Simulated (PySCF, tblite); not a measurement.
# C4H11BO2Si: geometry, infrared bands and NMR shifts

What infrared bands and NMR shifts should C4H11BO2Si (`OB(O)[SiH2]CC1CC1`) show?

Computed with tblite 0.8.0 and PySCF 2.14.0, with density-fitted response routines of our own, on a single molecule in the gas phase. Atoms are numbered from 0 throughout.

### 1 The molecule as given

19 atoms, charge 0, multiplicity 1; geometry from: force field or distance geometry start.

Bonds of the start (Å): O0–B1 1.46, B1–O2 1.48, B1–Si3 1.94, Si3–C4 1.88, C4–C5 1.54, C5–C6 1.52, C6–C7 1.52, C7–C5 1.51, O0–H8 0.99, O2–H9 0.98, Si3–H10 1.47, Si3–H11 1.46, C4–H12 1.11, C4–H13 1.10, C5–H14 1.11, C6–H15 1.10, C6–H16 1.12, C7–H17 1.12, C7–H18 1.11.

### 2 Optimising the geometry with GFN2-xTB

What the job is given:

```
{"job": {"kind": "relax", "xc": "GFN2-xTB", "basis": "xTB"}, "charge": 0, "multiplicity": 1}
O      1.544800    -1.604900    -0.895500
B      2.125600    -0.462200    -0.204600
O      3.410800    -0.628600     0.509100
Si     1.229700     1.262200    -0.200900
C     -0.443900     1.122600     0.644100
C     -1.382400     0.236400    -0.193300
C     -1.483000    -1.213500     0.243000
C     -2.603800    -0.239800     0.564000
H      1.905900    -1.551800    -1.812700
H      4.085800    -0.407900    -0.167700
H      2.052200     2.219900     0.544900
H      1.055900     1.717800    -1.574500
H     -0.883800     2.144400     0.708900
H     -0.295400     0.740100     1.667400
H     -1.552000     0.455400    -1.266500
H     -1.714600    -1.923800    -0.565000
H     -0.873600    -1.504400     1.132500
H     -3.512700    -0.391500    -0.073200
H     -2.675500     0.038900     1.639200
```

On the command line:

```bash
OMP_NUM_THREADS=1 python probes_run.py task.json out
```

One launch serves the whole session: the jobs run in the order shown.

Standard output:

```text
step      E/eV     max force
  0    -686.87694    2.578
  1    -687.24273    1.526
  2    -687.43532    1.186
  3    -687.47892    0.618
  4    -687.53639    0.497
  5    -687.56072    0.645
  6    -687.61477    0.572
  7    -687.64017    0.363
  8    -687.68732    0.479
  9    -687.74483    0.715
 10    -687.82111    1.362
 11    -687.93503    1.270
 12    -688.12119    1.336
 13    -688.16233    2.234
 14    -688.35185    0.884
 15    -688.40683    0.654
 16    -688.46072    0.690
 17    -688.50481    0.545
 18    -688.57318    0.628
 19    -688.63474    0.444
 20    -688.65908    0.593
 21    -688.67509    0.528
 22    -688.68590    0.261
 23    -688.70016    0.257
 24    -688.70699    0.248
 25    -688.71526    0.232
 26    -688.72106    0.179
 27    -688.72545    0.156
 28    -688.72855    0.139
 29    -688.73115    0.145
 30    -688.73308    0.144
 31    -688.73451    0.086
 32    -688.73553    0.071
 33    -688.73626    0.068
 34    -688.73686    0.064
 35    -688.73749    0.057
 36    -688.73824    0.087
 37    -688.73910    0.090
 38    -688.73996    0.067
 39    -688.74088    0.074
 40    -688.74194    0.083
 41    -688.74300    0.075
 42    -688.74376    0.055
 43    -688.74420    0.049
 44    -688.74452    0.045
 45    -688.74495    0.056
 46    -688.74547    0.064
 47    -688.74589    0.044
 48    -688.74610    0.022
 49    -688.74619    0.018
 50    -688.74626    0.021
 51    -688.74638    0.027
 52    -688.74653    0.032
 53    -688.74671    0.027
 54    -688.74686    0.029
 55    -688.74699    0.030
 56    -688.74713    0.041
 57    -688.74734    0.049
 58    -688.74762    0.050
 59    -688.74796    0.047
 60    -688.74832    0.041
 61    -688.74865    0.050
 62    -688.74897    0.042
 63    -688.74923    0.032
 64    -688.74941    0.032
 65    -688.74954    0.028
 66    -688.74967    0.034
 67    -688.74986    0.035
 68    -688.75013    0.033
 69    -688.75044    0.042
 70    -688.75071    0.043
 71    -688.75092    0.035
 72    -688.75107    0.033
 73    -688.75118    0.025
 74    -688.75130    0.028
 75    -688.75143    0.037
 76    -688.75164    0.042
 77    -688.75193    0.047
 78    -688.75226    0.044
 79    -688.75255    0.037
 80    -688.75282    0.038
 81    -688.75314    0.047
 82    -688.75357    0.050
 83    -688.75403    0.043
 84    -688.75438    0.036
 85    -688.75461    0.031
 86    -688.75478    0.028
 87    -688.75495    0.027
 88    -688.75512    0.020
 89    -688.75523    0.027
 90    -688.75533    0.030
 91    -688.75544    0.029
 92    -688.75560    0.029
 93    -688.75574    0.031
 94    -688.75584    0.025
 95    -688.75591    0.027
 96    -688.75599    0.027
 97    -688.75612    0.037
 98    -688.75632    0.052
 99    -688.75654    0.047
100    -688.75669    0.024
101    -688.75678    0.022
102    -688.75687    0.031
103    -688.75703    0.039
104    -688.75728    0.041
105    -688.75755    0.033
106    -688.75778    0.042
107    -688.75797    0.050
108    -688.75823    0.052
109    -688.75857    0.048
110    -688.75915    0.042
111    -688.75953    0.065
112    -688.76012    0.087
113    -688.76094    0.098
114    -688.76218    0.109
115    -688.76236    0.146
116    -688.76244    0.228
117    -688.76359    0.053
118    -688.76378    0.038
119    -688.76396    0.034
120    -688.76410    0.054
121    -688.76440    0.076
122    -688.76482    0.065
123    -688.76520    0.032
124    -688.76547    0.027
125    -688.76569    0.031
126    -688.76587    0.051
127    -688.76483    0.196
128    -688.76611    0.058
129    -688.76625    0.039
130    -688.76674    0.038
131    -688.76692    0.042
132    -688.76721    0.043
133    -688.76736    0.040
134    -688.76779    0.046
135    -688.76822    0.057
136    -688.76867    0.058
137    -688.76910    0.043
138    -688.76956    0.058
139    -688.77001    0.057
140    -688.77022    0.106
141    -688.77070    0.045
142    -688.77100    0.042
143    -688.77159    0.050
144    -688.77214    0.091
145    -688.77297    0.102
146    -688.77368    0.067
147    -688.77418    0.040
148    -688.77448    0.034
149    -688.77479    0.046
150    -688.77517    0.068
151    -688.77557    0.049
152    -688.77591    0.036
153    -688.77611    0.037
154    -688.77627    0.036
155    -688.77639    0.041
156    -688.77653    0.029
157    -688.77665    0.027
158    -688.77672    0.019
159    -688.77678    0.019
160    -688.77683    0.016
161    -688.77687    0.016
162    -688.77690    0.021
163    -688.77694    0.025
164    -688.77697    0.027
165    -688.77702    0.025
166    -688.77706    0.022
167    -688.77712    0.019
168    -688.77717    0.020
169    -688.77722    0.017
170    -688.77727    0.020
171    -688.77730    0.018
172    -688.77732    0.033
173    -688.77737    0.011
174    -688.77740    0.010
```

Along the way: (not every step is listed)

```
step  energy from step 0 (eV)  largest force (eV/Å)
   0                   0.0000                2.5775
   1                  -0.3658                1.5259
   2                  -0.5584                1.1855
   3                  -0.6020                0.6177
   4                  -0.6594                0.4973
   5                  -0.6838                0.6454
   6                  -0.7378                0.5720
   7                  -0.7632                0.3626
   8                  -0.8104                0.4794
  24                  -1.8301                0.2477
  40                  -1.8650                0.0829
  56                  -1.8702                0.0408
  72                  -1.8741                0.0331
  88                  -1.8782                0.0199
 104                  -1.8803                0.0414
 120                  -1.8872                0.0541
 136                  -1.8917                0.0579
 152                  -1.8990                0.0365
 168                  -1.9002                0.0201
 169                  -1.9003                0.0172
 170                  -1.9003                0.0196
 171                  -1.9004                0.0182
 172                  -1.9004                0.0325
 173                  -1.9004                0.0114
 174                  -1.9005                0.0102
```

Close pairs (by a distance rule), those that changed most:

```
  bond  before (Å)  after (Å)  change (Å)
 B1–O2       1.479      1.356      -0.123
 O0–B1       1.456      1.354      -0.102
Si3–C4       1.880      1.921      +0.041
C7–H17       1.120      1.080      -0.040
C6–H16       1.117      1.080      -0.037
C7–H18       1.113      1.080      -0.033
 C4–C5       1.539      1.508      -0.030
B1–Si3       1.943      1.972      +0.029
```

The next job starts from the end point, and lists it.

### 3 Harmonic vibrations with GFN2-xTB

What the job is given:

```
{"job": {"kind": "ir", "xc": "GFN2-xTB", "basis": "xTB"}, "charge": 0, "multiplicity": 1}
O      2.202937    -0.852885    -1.725225
B      2.059584    -0.313881    -0.490914
O      2.493658    -0.946717     0.627043
Si     1.187483     1.447689    -0.330043
C     -0.507203     1.311176     0.564536
C     -1.406699     0.284245    -0.076541
C     -1.228435    -1.165095     0.256319
C     -2.446761    -0.430038     0.733704
H      2.618750    -1.716467    -1.797651
H      2.910704    -1.806655     0.526291
H      1.952111     2.451063     0.439121
H      0.914170     2.096298    -1.626798
H     -1.010453     2.278983     0.567875
H     -0.344632     1.038630     1.608308
H     -1.667897     0.516199    -1.102416
H     -1.345077    -1.901416    -0.525298
H     -0.476553    -1.421712     0.988007
H     -3.397612    -0.661006     0.276817
H     -2.517878    -0.199162     1.786114
```

Standard output:

```text
mode    cm-1     km/mol
  1      13.6      0.67
  2      39.0      1.37
  3      53.7      1.17
  4     105.8      1.13
  5     170.6      1.08
  6     189.3      2.46
  7     333.6      2.61
  8     357.1     14.32
  9     371.2     11.79
 10     396.2     27.04
 11     486.1     67.74
 12     579.3     16.15
 13     581.5      0.55
 14     596.4      1.52
 15     631.9    306.67
 16     668.6    117.12
 17     740.9    132.93
 18     780.1    113.66
 19     806.3     16.80
 20     813.8    273.54
 21     860.7     13.83
 22     878.0      5.30
 23     928.5    221.43
 24     968.7     34.83
 25     974.5      0.06
 26    1003.7      2.45
 27    1061.8      4.57
 28    1066.1      1.05
 29    1100.6      1.49
 30    1115.6      1.52
 31    1160.2      1.39
 32    1205.8      9.00
 33    1217.1    350.50
 34    1228.4     56.36
 35    1233.8     14.26
 36    1259.5      1.93
 37    1390.5      9.87
 38    1442.6      0.29
 39    1477.6      0.34
 40    1493.6      3.05
 41    2144.4    480.08
 42    2168.7    289.53
 43    2974.0     45.44
 44    2985.9     27.94
 45    3037.2     36.13
 46    3078.4     23.33
 47    3081.4     10.61
 48    3084.4     32.29
 49    3101.7     86.77
 50    3531.7     16.77
 51    3535.0     12.56
```

Which atoms move in the most intense modes:

```
cm⁻¹  km/mol                                  atoms
 632   306.7     H8 34 %, H9 28 %, B1 17 %, O0 11 %
 669   117.1  H11 36 %, H10 27 %, C4 15 %, H12 12 %
 741   132.9            C4 36 %, Si3 26 %, H13 12 %
 814   273.5                     H10 38 %, H11 37 %
 928   221.4                       H8 46 %, H9 45 %
1217   350.5              B1 69 %, O2 16 %, O0 12 %
2144   480.1                               H10 88 %
2169   289.5                               H11 89 %
```

### 4 Nuclear shieldings: PBE0/pcSseg-1

Same as in step 3 but for these lines:

```diff
@@ -1,2 +1,2 @@
-{"job": {"kind": "ir", "xc": "GFN2-xTB", "basis": "xTB"}, "charge": 0, "multiplicity": 1}
+{"job": {"kind": "nmr", "xc": "PBE0", "basis": "pcSseg-1"}, "charge": 0, "multiplicity": 1}
 O      2.202937    -0.852885    -1.725225
```

With the program's defaults for keys left out, this is: GIAO PBE0/pcSseg-1 NMR shielding, non-relativistic, gas phase.

Standard output:

```text
coarse grid: 16048 points
cycle   1  E = -623.1280026769  dE =  1.026e+00  |g| = 8.974e-01  |ddm| = 3.816e+00
cycle   2  E = -623.0166587749  dE =  1.113e-01  |g| = 1.203e+00  |ddm| = 1.400e+00
cycle   3  E = -623.2821966992  dE = -2.655e-01  |g| = 6.926e-02  |ddm| = 8.174e-01
cycle   4  E = -623.2830693019  dE = -8.726e-04  |g| = 2.654e-02  |ddm| = 6.791e-02
cycle   5  E = -623.2832256222  dE = -1.563e-04  |g| = 7.251e-03  |ddm| = 2.709e-02
cycle   6  E = -623.2832378591  dE = -1.224e-05  |g| = 1.798e-03  |ddm| = 8.694e-03
cycle   7  E = -623.2832385282  dE = -6.691e-07  |g| = 5.519e-04  |ddm| = 1.836e-03
final grid: 149480 points
cycle   8  E = -623.3483896983  dE = -5.132e-05  |g| = 9.309e-03  |ddm| = 3.190e-02
cycle   9  E = -623.3483768304  dE =  1.287e-05  |g| = 1.223e-02  |ddm| = 1.638e-02
cycle  10  E = -623.3484093794  dE = -3.255e-05  |g| = 7.155e-04  |ddm| = 9.231e-03
cycle  11  E = -623.3484094729  dE = -9.349e-08  |g| = 2.587e-04  |ddm| = 7.002e-04
cycle  12  E = -623.3484094861  dE = -1.316e-08  |g| = 6.693e-05  |ddm| = 2.472e-04
cycle  13  E = -623.3484094869  dE = -8.222e-10  |g| = 2.601e-05  |ddm| = 7.026e-05
converged SCF energy = -623.3484094869

GIAO shielding tensors (ppm)
atom      isotropic    diamagn.    paramagn.     s11        s22        s33       span
  0 O      184.139     386.520    -202.381     80.255    229.148    243.013    162.758
  1 B       70.328     201.027    -130.699     50.648     63.009     97.328     46.680
  2 O      191.588     388.326    -196.738     87.528    238.197    249.038    161.510
  3 Si     430.523     880.569    -450.045    405.521    427.431    458.618     53.097
  4 C      168.221     249.823     -81.602    149.686    164.436    190.540     40.854
  5 C      174.312     250.567     -76.255    145.226    162.898    214.814     69.588
  6 C      178.970     250.924     -71.954    147.937    175.499    213.474     65.537
  7 C      175.999     256.853     -80.855    144.076    173.340    210.580     66.504
  8 H       27.705      31.037      -3.332     22.215     23.578     37.323     15.108
  9 H       27.889      31.418      -3.529     22.319     23.767     37.581     15.261
 10 H       27.885      28.341      -0.456     24.530     25.383     33.743      9.213
 11 H       27.977      29.190      -1.213     24.616     26.066     33.249      8.633
 12 H       30.109      30.038       0.071     24.559     28.527     37.240     12.682
 13 H       31.815      32.444      -0.629     27.337     30.944     37.162      9.826
 14 H       30.930      32.821      -1.891     24.427     28.720     39.643     15.215
 15 H       31.387      32.292      -0.905     25.848     27.381     40.933     15.085
 16 H       31.779      33.401      -1.622     27.556     28.432     39.349     11.793
 17 H       31.161      31.257      -0.096     25.024     26.841     41.617     16.594
 18 H       31.627      32.304      -0.677     25.665     29.342     39.874     14.209
```

Wall time 98 s (1 thread of Intel Xeon at 2.50GHz, shared host); peak memory 0.88 GiB.

Shifts follow as δ = σ(reference) − σ, with reference shieldings (ppm) from runs at the same level and on the same kind of geometry: 1H TMS 31.72, 13C TMS 186.9, 29Si TMS 349.2, 17O H2O 336.1, 11B BF3·OEt2 100.1. The references are single molecules in the gas phase, so shifts against H2O, NH3, PH3, H3PO4 or CFCl3 are not on the usual liquid scales and can be off by tens of ppm. Atoms listed in one row are averaged.

```
   atoms                               environment  σ (ppm)  δ (ppm)  δ scaled to CDCl3
      C4                      sp3 CH2 bonded to Si    168.2     18.7               16.3
      C5                three-membered-ring carbon    174.3     12.6               10.4
  C6, C7                three-membered-ring carbon    177.5      9.4                7.3
  H8, H9         hydrogen on an oxygen bonded to B    27.80     3.92                  –
H10, H11      hydrogen on a silicon bonded to C, B    27.93     3.79                  –
     H14  hydrogen on a three-membered-ring carbon    30.93     0.79               0.85
H12, H13       hydrogen on an sp3 CH2 bonded to Si    30.96     0.76               0.82
H15, H17  hydrogen on a three-membered-ring carbon    31.27     0.44               0.52
H16, H18  hydrogen on a three-membered-ring carbon    31.70     0.01               0.12
  O0, O2                     oxygen bonded to B, H    187.9    148.2                  –
      B1                   boron bonded to 2 O, Si     70.3     29.7                  –
     Si3               silicon bonded to C, B, 2 H    430.5    -81.4                  –
```

The scaled column applies a straight-line fit of computed shieldings to shifts measured in CDCl3 (root-mean-square error 0.16 ppm for H, 1.9 ppm for C).

The run also stored atomic charges by several schemes (e):

```
 atoms  Mulliken    IAO  Hirshfeld  ESP fit
O0, O2     -0.42  -0.53      -0.25    -0.68
    B1      0.30   0.26       0.16     0.48
   Si3      0.48   0.58       0.25     0.38
    C4     -0.43  -0.51      -0.15    -0.59
    C5     -0.32  -0.12      -0.04     0.15
C6, C7     -0.20  -0.30      -0.10    -0.35
```

Mayer bond orders: O0–B1 1.22, B1–O2 1.19, B1–Si3 0.87, Si3–C4 0.92, C4–C5 1.02, C5–C6 0.95, C6–C7 0.98, C7–C5 0.96.

Ring of atoms C5, C6, C7: NICS(0) -44.2, NICS(1) -8.6, NICS(1)zz -22.0 ppm (means of both faces).

In rings of three or four atoms NICS is ruled by the nearby σ bonds, so it says little on aromaticity.

### 5 Results

```
                                                               quantity                                   value
                              strongest single infrared mode (GFN2-xTB)                   2144 cm⁻¹, 480 km/mol
                                           zero-point energy (GFN2-xTB)                           92.2 kcal/mol
13C shifts against TMS (PBE0/pcSseg-1, means over atoms taken as alike)                     18.7, 12.6, 9.4 ppm
 1H shifts against TMS (PBE0/pcSseg-1, means over atoms taken as alike)  3.92, 3.79, 0.79, 0.76, 0.44, 0.01 ppm
17O shifts against H2O (PBE0/pcSseg-1, means over atoms taken as alike)                               148.2 ppm
                            11B shifts against BF3·OEt2 (PBE0/pcSseg-1)                                29.7 ppm
                                29Si shifts against TMS (PBE0/pcSseg-1)                               -81.4 ppm
```

In words: Over 174 steps the energy fell by 1.900 eV; of the close pairs, B1–O2 changed most, 1.479 to 1.356 Å. All 51 modes are real, so the xTB geometry is a minimum. The strongest single mode, at 2144 cm⁻¹, moves mainly H10. GFN2-xTB is a fitted tight-binding method: band positions and strengths are rough. Its intensities can rank the bands wrongly. At PBE0/pcSseg-1: The widest tensor belongs to O0, O2: span 162 ppm, with a paramagnetic part of -200 ppm.
